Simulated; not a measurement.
# Ru: the cost of one run

Computed with an electronic-structure code (DFT PBEsol, scalar-relativistic, plane waves, PAW, unless a step's input says otherwise).

## Step 1: The starting structure

Symmetry: R-3m, No. 166, trigonal system. The conventional cell has a = 2.857 Å, b = 2.857 Å, c = 5.534 Å, α = 90.00°, β = 90.00°, γ = 120.00°. Ru (site symmetry -3m) has 6 Ru at 2.47 Å as nearest neighbours.

Coordinates:

```xyz
1
Lattice="1.4284 0.8247 1.8446 -1.4284 0.8247 1.8446 0.0000 -1.6494 1.8446" Properties=species:S:1:pos:R:3 pbc="T T T"
Ru    0.0000    0.0000    0.0000
```

This is candidate A: alpha-mercury type (R-3m, No. 166).

(A quick probe on a coarse mesh, which set the mesh and smearing, is not shown.)

## Step 3: Coarse relaxation (candidate A)

The input, input.yaml:

```yaml
crystal:
  lattice:
    - [1.4284346829, 0.8247071487, 1.8445793304]
    - [-1.4284346829, 0.8247071487, 1.8445793304]
    - [0.0, -1.6494142973, 1.8445793304]
  atoms:
    - { symbol: Ru, position: [0.0, 0.0, 0.0] }
basis:
  ecutwfc: 420
kpoints:
  mp_grid: { grid: [9, 9, 9] }
hamiltonian:
  xc: pbesol
scf:
  occupations: { method: gaussian, width: 0.1 }
  lower_state_search: "off"
output:
  forces: true
  stress: true
  eigenvalues: true
relax:
  adjacent_minimum: "off"
  f_tol: 0.04
  max_steps: 70
  cell: { stress_tol: 0.4 }
```

Q: Estimate wall time and peak memory on 1 thread of an Arm CPU, shared host.

About 9.8 s, with a peak of 0.27 GiB.
